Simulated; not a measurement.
# LiFe2H: a trial structure relaxed, part 2 of 2

The task: take a trial cell of LiFe2H to zero force and stress.

DFT PBE, scalar-relativistic, plane waves, PAW. Earlier steps stand in the parts before.

**4. Final relaxation**

The end of the coarse run is made exact in the group found at a tolerance of 0.06 Å and reduced to its primitive cell.

Contents of input.yaml:

```yaml
crystal:
  lattice:
    - [4.348296858, 0.0, 0.0]
    - [-2.174148429, 3.7657355422, 0.0]
    - [0.0, 0.0, 2.7683188216]
  atoms:
    - { symbol: Li, position: [0.0, 0.0, 0.5] }
    - { symbol: Fe, position: [0.3333333333, 0.6666666667, 0.5], spin: 3.09 }
    - { symbol: Fe, position: [0.6666666667, 0.3333333333, 0.5], spin: 3.09 }
    - { symbol: H, position: [0.0, 0.0, 0.0] }
basis:
  ecutwfc: 420
kpoints:
  mp_grid: { grid: [12, 12, 16] }
hamiltonian:
  xc: pbe
scf:
  occupations: { method: gaussian, width: 0.1 }
output:
  forces: true
  stress: true
  eigenvalues: true
  populations: true
  write_density: true
  write_potential: true
  elf: true
  volumetric_format: npy
magnetization:
  spin_polarized: true
relax:
  adjacent_minimum: "off"
  f_tol: 0.01
  max_steps: 80
  cell: { stress_tol: 0.05 }
```

On the command line:

```console
$ dft run input.yaml --threads 1 --pin off --max-ram 2560MiB --backend cpu --events-out ev --progress --plain --runs-dir out
```

What it wrote:

```text
Warning: RAYON_NUM_THREADS=1 ignored (pool sized by the plan → 1); use --threads N
Engine: dft, x86_64-unknown-linux-gnu
Pseudopotentials: kind: paw
Pseudopotential: Li, paw, valence charge 3, recommended cutoff 420 eV (normal), Li.paw
Pseudopotential: Fe, paw, valence charge 16, recommended cutoff 420 eV (normal), Fe.paw
Pseudopotential: H, paw, valence charge 1, recommended cutoff 420 eV (normal), H.paw
Functional definition: PBE
  parameter kappa = 0.804
  parameter beta = 0.06672455060314922
  exchange = pbe_x(kappa = kappa, mu = beta*pi^2/3)
  correlation = pbe_c(beta = beta)
Crystal: 4 atoms, lattice volume = 45.330 Å³
Basis set: ecut = 420 eV, 915 PW (Γ), exchange–correlation on 60×60×40 points (8 copies of the dense FFT grid, shifted against one another)
Bands: 26, of which v1, the nominal top of the filled ones, is band 18 counted from 1 (17 counted from 0)
Symmetry: 24 space group operations
Space group: P6/mmm (ITA 191), of the structure as read, at distance tolerance 3.6e-5 Å
Magnetic group: BNS 191.233 (UNI 1463), of the structure as read, at distance tolerance 3.6e-5 Å
k-points: 171 of 2304
Non-local potential: Li, projectors of the file, l = 0: 3, l = 1: 2, l = 2: 1
Non-local potential: Fe, projectors of the file, l = 0: 3, l = 1: 2, l = 2: 3, l = 3: 1
Non-local potential: H, projectors of the file, l = 0: 2, l = 1: 1
PAW form: soft (Blöchl's): semilocal exchange-correlation on the pseudo side does not see the compensation charge
PAW one-centre angular grid: Li, 110 points (default); XC on 64 Gauss nodes
PAW one-centre angular grid: Fe, 590 points (default); XC on 64 Gauss nodes
PAW one-centre angular grid: H, 110 points (default); XC on 64 Gauss nodes
Initial density: superposition of atomic densities (chi_scale 0.1, normalization cell, long waves kept (reshape's long-wave potential 0.01 eV rms))
Starting moments: Σ|m| = 6.18 μB on 2 of 4 sites
Initial wavefunctions: pseudopotential atomic-orbital guess
Functional: x = pbe(κ = 0.804, μ = 0.2195149727645171), c = pbe(β = 0.06672455060314922)
SCF iter   1: F=—  HF=-9177.898280 eV  |F-HF|=—  |Δ(HF+E_count)|=         —  Δρ=5.64e-2 (↑3.75e-2 ↓5.64e-2)  dr2=4.16e0  dr2_m=1.82e-1  M=6.124 μB ∫|m|=6.213 μB  β_m=0.30  ethr=3.10e-3  ⟨swp⟩=4.5  Hψ=31300  notcnv=0
Mixer restart at iter 1: flushing history
preconditioner: auto → none  [metal: Δε(μ)=0.006 eV  Ē_g=6.331 eV  σ=0.100 eV  W_gap=0.03  n_scr=8 (ndim 8)  ℏωp=23.4 eV  f_vac=0.000  D(μ)=3.62/eV (n_scr^D=44)  sad-step TF]
SCF iter   2: F=—  HF=-9177.036249 eV  |F-HF|=—  |Δ(HF+E_count)|=   8.62e-1  Δρ=3.06e-2 (↑2.60e-2 ↓3.06e-2)  dr2=1.35e0  dr2_m=1.41e-1  M=6.121 μB ∫|m|=6.225 μB  β_m=0.45  ethr=3.10e-3  ⟨swp⟩=2.4  Hψ=15390  notcnv=0  defer=507
SCF iter   3: F=—  HF=-9177.176530 eV  |F-HF|=—  |Δ(HF+E_count)|=   1.40e-1  Δρ=1.20e-2 (↑5.86e-3 ↓1.20e-2)  dr2=3.32e-2  dr2_m=1.95e-2  M=5.863 μB ∫|m|=6.030 μB  β_m=0.44  ethr=3.10e-3  ⟨swp⟩=2.4  Hψ=14607  notcnv=0  defer=502
SCF iter   4: F=—  HF=-9177.364332 eV  |F-HF|=—  |Δ(HF+E_count)|=         —  Δρ=1.32e-2 (↑4.23e-3 ↓1.32e-2)  dr2=5.45e-2  dr2_m=2.44e-2  M=5.717 μB ∫|m|=5.898 μB  β_m=0.44  ethr=9.23e-5  ⟨swp⟩=2.6  Hψ=16173  notcnv=0  defer=502
Mixer restart at iter 4: flushing history
SCF iter   5: F=—  HF=-9177.515063 eV  |F-HF|=—  |Δ(HF+E_count)|=   1.51e-1  Δρ=7.24e-3 (↑7.24e-3 ↓6.32e-3)  dr2=5.87e-3  dr2_m=1.52e-2  M=5.684 μB ∫|m|=5.878 μB  β_m=0.52  ethr=9.23e-5  ⟨swp⟩=2.2  Hψ=15912  notcnv=0  defer=512
SCF iter   6: F=—  HF=-9177.550740 eV  |F-HF|=—  |Δ(HF+E_count)|=   3.57e-2  Δρ=8.73e-3 (↑2.46e-3 ↓8.73e-3)  dr2=3.97e-2  dr2_m=7.00e-3  M=5.624 μB ∫|m|=5.836 μB  β_m=0.34  ethr=1.63e-5  ⟨swp⟩=2.0  Hψ=19307  notcnv=0  defer=513
SCF iter   7: F=—  HF=-9177.588082 eV  |F-HF|=—  |Δ(HF+E_count)|=   3.73e-2  Δρ=3.25e-3 (↑3.25e-3 ↓2.00e-3)  dr2=9.05e-4  dr2_m=2.45e-3  M=5.584 μB ∫|m|=5.812 μB  β_m=0.57  ethr=1.63e-5  ⟨swp⟩=2.0  Hψ=17262  notcnv=0  defer=524
SCF iter   8: F=—  HF=-9177.590162 eV  |F-HF|=—  |Δ(HF+E_count)|=   2.08e-3  Δρ=8.00e-4 (↑6.39e-4 ↓8.00e-4)  dr2=8.98e-4  dr2_m=3.11e-5  M=5.547 μB ∫|m|=5.791 μB  β_m=0.58  ethr=2.51e-6  ⟨swp⟩=2.3  Hψ=16836  notcnv=0  defer=523
SCF iter   9: F=—  HF=-9177.590705 eV  |F-HF|=—  |Δ(HF+E_count)|=   5.43e-4  Δρ=2.52e-4 (↑2.52e-4 ↓1.12e-4)  dr2=2.24e-5  dr2_m=8.61e-6  M=5.549 μB ∫|m|=5.792 μB  β_m=0.62  ethr=2.50e-6  ⟨swp⟩=2.0  Hψ=11572  notcnv=0  defer=523
SCF iter  10: F=—  HF=-9177.590702 eV  |F-HF|=—  |Δ(HF+E_count)|=   3.27e-6  Δρ=4.54e-5 (↑4.54e-5 ↓4.09e-5)  dr2=3.23e-7  dr2_m=6.11e-7  M=5.549 μB ∫|m|=5.792 μB  β_m=0.78  ethr=6.21e-8  ⟨swp⟩=2.0  Hψ=12040  notcnv=0  defer=523
SCF iter  11: F=—  HF=-9177.590703 eV  |F-HF|=—  |Δ(HF+E_count)|=   9.32e-7  Δρ=1.00e-5 (↑6.70e-6 ↓1.00e-5)  dr2=2.65e-8  dr2_m=2.56e-8  M=5.548 μB ∫|m|=5.792 μB  β_m=0.89  ethr=8.96e-10  ⟨swp⟩=2.1  Hψ=14956  notcnv=0  defer=523
SCF iter  12: F=-9177.590703 eV  HF=-9177.590703 eV  |F-HF|=2.04e-9  |Δ(HF+E_count)|=   9.77e-8  Δρ=2.96e-6 (↑1.94e-6 ↓2.96e-6)  dr2=2.27e-9  dr2_m=1.67e-9  M=5.548 μB ∫|m|=5.792 μB  ethr=7.36e-11  ⟨swp⟩=9.1  Hψ=50135  notcnv=0
SCF 1 converged in 12 iterations: F = -9177.590703 eV  dr2 = 2.27e-9
relax step   1: F+E_penalty+E_count = -9177.59070262 eV  Δ(F+E_penalty+E_count) = +0.000e0 eV  max|allowed force component| = 3.099e-16 eV/Å  Δτ_max = 0.0000 Å  P = -0.901 GPa  Ω = 45.330 Å³  (12 SCF iters, dr2 threshold 1.00e-7 eV, accepted)
[... 14 lines left out ...]
relax step   2: F+E_penalty+E_count = -9177.59302818 eV  Δ(F+E_penalty+E_count) = -2.326e-3 eV  max|allowed force component| = 1.411e-16 eV/Å  Δτ_max = 0.0000 Å  P = -0.533 GPa  Ω = 44.992 Å³  energy of the carried Pulay correction = +1.804e-4 eV  (7 SCF iters, dr2 threshold 4.00e-7 eV, accepted)
[... 12 lines left out ...]
relax step   3: F+E_penalty+E_count = -9177.59427493 eV  Δ(F+E_penalty+E_count) = -1.247e-3 eV  max|allowed force component| = 1.503e-16 eV/Å  Δτ_max = 0.0000 Å  P = +0.030 GPa  Ω = 44.516 Å³  energy of the carried Pulay correction = +4.393e-4 eV  (8 SCF iters, dr2 threshold 4.00e-7 eV, accepted)
[... 11 lines left out ...]
relax step   4: F+E_penalty+E_count = -9177.59426430 eV  Δ(F+E_penalty+E_count) = +1.063e-5 eV  max|allowed force component| = 1.735e-16 eV/Å  Δτ_max = 0.0000 Å  P = -0.001 GPa  Ω = 44.541 Å³  energy of the carried Pulay correction = +4.256e-4 eV  (7 SCF iters, dr2 threshold 7.88e-9 eV, accepted)
[... 10 lines left out ...]
relax step   5: F+E_penalty+E_count = -9177.59385194 eV  Δ(F+E_penalty+E_count) = +4.124e-4 eV  max|allowed force component| = 2.914e-16 eV/Å  Δτ_max = 0.0000 Å  P = -0.002 GPa  Ω = 44.541 Å³  stress off target by 2.91e-3 GPa  SCF on the basis re-selected at this cell (its energy is not comparable with the rows above)  (7 SCF iters)
basis re-selected at this cell: Δ(F+E_penalty+E_count) = +4.124e-4 eV, ΔP = -0.001 GPa vs the last step (what re-selecting the basis moved, of the pressure what is left beyond the Pulay correction that the steps carried, after the strain that the cell walked since its last selection, with what the two solves' SCF thresholds leave and, on support functions, any second-order correction that the steps lacked; it is no measure of the basis error at this ecutwfc). This SCF's stress stands 2.91e-3 GPa from its target on what of the cell is left free (relax.cell.stress_tol is 5.00e-2 GPa) and its largest allowed force component is 2.91e-16 eV/Å (relax.f_tol is 1.00e-2 eV/Å): within both
SCF converged after 7 iterations
Magnetization: 5.4893 μB (20.7446 up, 15.2554 down)
Absolute magnetization: 5.7422 μB (∫|ρ↑−ρ↓|, with the PAW one-centre terms)
Spin contamination: 0.1496 ħ² per cell (⟨S²⟩ above its minimum at these occupations)
Per-site moments (μB) at R_I (Å): [(0.0018535860386048853, 0.5649038441061038), (2.7051541545471567, 1.032020340397635), (2.7051541545471567, 1.032020340397635), (0.0664959301359679, 0.5649038441061038)]
Free energy (F): -9177.593852 eV
Harris-Foulkes:  -9177.593852 eV  (|F-HF|=1.82e-12)
Internal energy: -9177.584478 eV  (E = F + TS)
E sigma→0 (E₀):  -9177.589165 eV
Entropy (-TS):   -0.009374 eV (-2.344 meV/atom)
Fermi energy:    9.742433 eV
--- Per-component energies (eV) ---
  E_band       = -753.373119
  E_kinetic    = 732.685613
  E_local      = -5782.115546  (includes V_loc(G=0)·N_el)
  E_nonlocal   = 419.405339
  E_hartree    = 2412.639458
  E_xc         = -250.562677
  E_vxc        = -322.335559  (∫ρ·V_xc dr)
  E_paw        = -2763.251655  (= ΣΔE_a)
  E_vpaw       = -626.292535  (= ΣTr[D̂ρ^β])
  E_aug_tail   = 0.000876  (compensation charges beyond the density's cutoff)
  E_ewald      = -3946.385886
  E_smearing   = -0.009374  (= −TS)
  E_closure    = 0.000000  (closes the sum)
  Σ components = -9177.593852   (vs F -9177.593852, Δ=0.00e0)
--- Forces (eV/Å), atoms counted from 1 ---
  atom   1  Li     0.00000000     0.00000000     0.00000000
  atom   2  Fe    -0.00000000     0.00000000     0.00000000
  atom   3  Fe     0.00000000    -0.00000000    -0.00000000
  atom   4  H      0.00000000     0.00000000     0.00000000
  max |Σ_I F_I| component: 1.85e-17 eV/Å
--- Stress (GPa, compression-positive) ---
       -0.002913       0.000000       0.000000
        0.000000      -0.002913       0.000000
        0.000000       0.000000      -0.001200
  P = ⅓ Tr σ = -0.0023 GPa (-0.023 kbar)
--- Band table (eV; the first three rows and the last of 342) ---
  k-point 0 ↑: bands = ["-78.3293", "-78.2887", "-44.4784", "-44.4472", "-44.3828", "-44.3828", "-44.2260", "-44.2260", "-35.0193", "2.6411", "6.7016", "7.0541", "7.0541", "7.3799", "7.4630", "7.4630", "7.8350", "7.8350", "8.4930", "8.4930", "10.3946", "13.8838", "13.8838", "14.7071", "14.7071", "16.8427"]
[... 3 lines left out ...]
--- Relaxed structure (4 steps of the walk, 4 accepted, 1 SCFs on fresh bases) ---
  F+E_penalty+E_count = -9177.59385194 eV   max|allowed force component| = 2.914e-16 eV/Å   (the final SCF, on the basis selected at the relaxed cell)
  cell:  # Å, volume = 44.5411 Å³
    - [4.333361609729047, -4.071115190398164e-33, 1.1305934524492038e-18]
    - [-2.1666808048645234, 3.752801237809582, -5.652967262245982e-19]
    - [7.197859843089058e-19, 2.7413826281203125e-33, 2.738927728999292]
  atoms:
    - { symbol: Li, position: [-1.0833355937178202e-34, 1.3218736920007086e-35, 0.49999999999999994] }
    - { symbol: Fe, position: [0.3333333333333333, 0.6666666666666667, 0.49999999999999994] }
    - { symbol: Fe, position: [0.6666666666666667, 0.3333333333333333, 0.49999999999999994] }
    - { symbol: H, position: [-2.076238482134128e-34, -3.992258329241443e-35, 9.273015376718553e-69] }
--- Löwdin populations: 4 sites ---
  site symbol       q [e]    m [muB]
     0     Li      2.4487    -0.0052
     1     Fe     15.8359     2.7768
     2     Fe     15.8359     2.7768
     3      H      1.3629     0.1154
  spilling = 0.014351 (of n_electrons = 36.000000)
```

It took 3.5 min on 1 thread of Intel Xeon at 2.70GHz, shared host; peak memory 0.61 GiB.

Relaxation path:

| step | E - E(step 1) (eV/cell) | largest force component (eV/Å) | pressure (GPa) | volume (Å³) |
| --- | --- | --- | --- | --- |
| 1 | 0.0000 | 0.0000 | -0.90 | 45.33 |
| 2 | -0.0023 | 0.0000 | -0.53 | 44.99 |
| 3 | -0.0036 | 0.0000 | 0.03 | 44.52 |
| 4 | -0.0036 | 0.0000 | 0.00 | 44.54 |
| 5 | -0.0031 | 0.0000 | 0.00 | 44.54 |

Step 1 is the start. Step 5 repeats the geometry before it on a plane-wave basis chosen anew for that cell, so its energy need not be comparable with the rows above.

|  | before | after | change |
| --- | --- | --- | --- |
| a (Å) | 4.348 | 4.333 | -0.3 % |
| b (Å) | 4.348 | 4.333 | -0.3 % |
| c (Å) | 2.768 | 2.739 | -1.1 % |
| volume (Å³/atom) | 11.33 | 11.14 | -1.7 % |
| shortest distance (Å) | 1.384 | 1.369 | -1.1 % |
| space group (0.01 Å) | P6/mmm | P6/mmm | same |

Forces and stress were held to the start's 24 operations: a distortion of lower symmetry was not tested.

Per atom:

```
atom  moment in the atom's sphere (μB)  Löwdin electrons
 Li1                              0.00              2.45
 Fe2                              2.71             15.84
 Fe3                              2.71             15.84
  H4                              0.07              1.36
```

The Löwdin counts miss 0.52 of the 36 electrons, which the atomic orbitals do not span, so they are no charges.

Density in a lattice plane of the grid's cell (edges 4.33 and 4.33 Å, at 0.500 of the third edge), which holds Li and Fe.

Ten even steps from ' ' (0.12 e/Å³) to '@' (31.00 e/Å³):
```
::..                                        ..::
                                                
                                                
                ..::::..                        
            ..--==++==::..                      
          ..--**@@%%++::                        
          ::++%%@@##==..                        
        ..::++****==..                          
        ..::----::..                            
            ..                      ..          
                              ..::----::..      
                            ..==****++::..      
                          ..==##@@%%++::        
                          ::++%%@@**--..        
                        ..::==++==--..          
                          ..::::..              
                                                
                                                
::::..                                        ..
--::..                                      ..::
```
Columns run along the first of these edges and rows up along the second, over one cell in 24 and 20 even steps from the bottom left corner. Atoms in the plane (fractional): Li at (1.00, 0.00), Fe at (0.33, 0.67), Fe at (0.67, 0.33).

ELF in the same plane.

Ten even steps from '0' (0.04) to '9' (0.99):
```
983001222222222222100389
520011211222211121000267
000111112333221111000011
001111234554321111100000
122112456765421122110001
332124678875321233211122
322235788764212332211123
322245777643223321111122
322235565432232212222112
322233433222322233433222
321122221223223456553222
322111112332234677754222
332111223321246788753222
322111233212357887642123
110001122112456765421122
000000111112345543211110
011000011112233321111100
576200012111222211211002
998300122222222222210038
997200133333333333100279
```
Columns run along the first of these edges and rows up along the second, over one cell in 24 and 20 even steps from the bottom left corner. Atoms in the plane (fractional): Li at (1.00, 0.00), Fe at (0.33, 0.67), Fe at (0.67, 0.33).

Both are smooth fields of the valence electrons: close to the nuclei they are not physical.

Spin density (up less down) in a lattice plane of the grid's cell (edges 4.33 and 4.33 Å, at 0.500 of the third edge), which holds Li and Fe.

Values in e/Å³, 12 rows by 12 columns:
```
 0.00  0.00  0.00  0.01  0.02  0.04  0.03  0.02  0.01  0.00  0.00  0.00
 0.00  0.00  0.02  0.09  0.32  0.55  0.28  0.08  0.02  0.00  0.00  0.00
-0.01  0.01  0.09  0.67  2.64  2.48  0.50  0.08  0.01  0.00  0.00  0.00
-0.01  0.02  0.32  2.64  6.15  2.62  0.28  0.02  0.00  0.01  0.02  0.01
-0.02  0.04  0.55  2.48  2.62  0.58  0.03 -0.01  0.02  0.08  0.08  0.02
-0.02  0.03  0.28  0.50  0.28  0.03 -0.02  0.03  0.28  0.50  0.28  0.03
-0.02  0.02  0.08  0.08  0.02 -0.01  0.03  0.58  2.62  2.48  0.55  0.04
-0.01  0.01  0.02  0.01  0.00  0.02  0.28  2.62  6.15  2.64  0.32  0.02
-0.01  0.00  0.00  0.00  0.01  0.08  0.50  2.48  2.64  0.67  0.09  0.01
 0.00  0.00  0.00  0.00  0.02  0.08  0.28  0.55  0.32  0.09  0.02  0.00
 0.00  0.00  0.00  0.00  0.01  0.02  0.03  0.04  0.02  0.01  0.00  0.00
 0.00  0.00  0.00 -0.01 -0.01 -0.02 -0.02 -0.02 -0.01 -0.01  0.00  0.00
```
Columns run along the first of these edges and rows up along the second, over one cell in 12 and 12 even steps from the bottom left corner. Atoms in the plane (fractional): Li at (1.00, 0.00), Fe at (0.33, 0.67), Fe at (0.67, 0.33).

Outside the cores ELF peaks at 1.00 at H.

**5. Changing settings: chi_scale 0.3**

Contents of input.yaml:

```yaml
crystal:
  lattice:
    - [4.3333616097, 0.0, 0.0]
    - [-2.1666808049, 3.7528012378, 0.0]
    - [0.0, 0.0, 2.738927729]
  atoms:
    - { symbol: Li, position: [0.0, 0.0, 0.5] }
    - { symbol: Fe, position: [0.3333333333, 0.6666666667, 0.5], spin: 3.09 }
    - { symbol: Fe, position: [0.6666666667, 0.3333333333, 0.5], spin: 3.09 }
    - { symbol: H, position: [0.0, 0.0, 0.0] }
basis:
  ecutwfc: 420
kpoints:
  mp_grid: { grid: [12, 12, 16] }
hamiltonian:
  xc: pbe
scf:
  occupations: { method: gaussian, width: 0.1 }
  initial_density: { chi_scale: 0.3 }
output:
  forces: true
  eigenvalues: true
  stress: true
magnetization:
  spin_polarized: true
```

On the command line:

```console
$ dft run input.yaml --threads 1 --pin off --max-ram 2560MiB --backend cpu --events-out ev --progress --plain --runs-dir out
```

What it wrote (excerpt; [...] marks lines left out):

```text
Warning: RAYON_NUM_THREADS=1 ignored (pool sized by the plan → 1); use --threads N
[...]
Pseudopotentials: kind: paw
Pseudopotential: Li, paw, valence charge 3, recommended cutoff 420 eV (normal), Li.paw
Pseudopotential: Fe, paw, valence charge 16, recommended cutoff 420 eV (normal), Fe.paw
Pseudopotential: H, paw, valence charge 1, recommended cutoff 420 eV (normal), H.paw
Functional definition: PBE
[...]
Crystal: 4 atoms, lattice volume = 44.541 Å³
Basis set: ecut = 420 eV, 915 PW (Γ), exchange–correlation on 60×60×40 points (8 copies of the dense FFT grid, shifted against one another)
Bands: 26, of which v1, the nominal top of the filled ones, is band 18 counted from 1 (17 counted from 0)
Symmetry: 24 space group operations
Space group: P6/mmm (ITA 191), of the structure as read, at distance tolerance 3.5e-5 Å
[...]
Absolute magnetization: 5.7422 μB (∫|ρ↑−ρ↓|, with the PAW one-centre terms)
Spin contamination: 0.1496 ħ² per cell (⟨S²⟩ above its minimum at these occupations)
Per-site moments (μB) at R_I (Å): [(0.0018535808943181188, 0.5649038441062499), (2.7051545308832314, 1.0320203403928585), (2.7051545308832305, 1.0320203403928585), (0.06649630539175458, 0.5649038441062499)]
Free energy (F): -9177.593852 eV
[...]
E sigma→0 (E₀):  -9177.589165 eV
Entropy (-TS):   -0.009374 eV (-2.344 meV/atom)
Fermi energy:    9.742434 eV
[...]
--- Forces (eV/Å), atoms counted from 1 ---
  atom   1  Li     0.00000000     0.00000000     0.00000000
  atom   2  Fe     0.00000000     0.00000000     0.00000000
  atom   3  Fe    -0.00000000    -0.00000000     0.00000000
  atom   4  H     -0.00000000     0.00000000     0.00000000
[...]
--- Stress (GPa, compression-positive) ---
       -0.002912       0.000000       0.000000
       -0.000000      -0.002912       0.000000
        0.000000       0.000000      -0.001221
  P = ⅓ Tr σ = -0.0023 GPa (-0.023 kbar)
--- Band table (eV; the first three rows and the last of 342) ---
[... band rows left out ...]
[...]
```

Wall time 50 s (1 thread of Intel Xeon at 2.70GHz, shared host); peak memory 0.59 GiB.

```
    run     ending  energy change  pressure (GPa)  gap (eV)  abs. moment (μB)  force (eV/Å)  cycles     time
 step 4  converged              0             0.0      0.00              5.74          0.00       -  3.5 min
variant  converged   0.0 meV/atom             0.0      0.00              5.74          0.00      12     50 s
```

With the changed start the energy agrees within 0.5 meV/atom.

**6. Summary of results**

The summary covers parts 1 to 2. Changes of volume or cell count from the first structure of part 1.

| quantity | value |
| --- | --- |
| symmetry at the end (tolerance 0.05 Å) | space group P6/mmm (No. 191) |
| conventional cell | a = 4.333 Å, b = 4.333 Å, c = 2.739 Å, α = 90.00°, β = 90.00°, γ = 120.00° |
| volume | 11.14 Å³/atom |
| energy over the elements (uncorrected; H, N, O, F and Cl as molecules) | +0.98 eV/atom |
| gap on the mesh | none (metal) |
| total moment | 5.49 μB/cell |

The space group P6/mmm (No. 191) is kept, and the volume per atom grows by 27.4 % from the first guess. The formation energy is positive, so the separate elements lie lower. No finished test with a distortion of lower symmetry is shown, so the end may be a saddle point. Other magnetic orders were not searched.
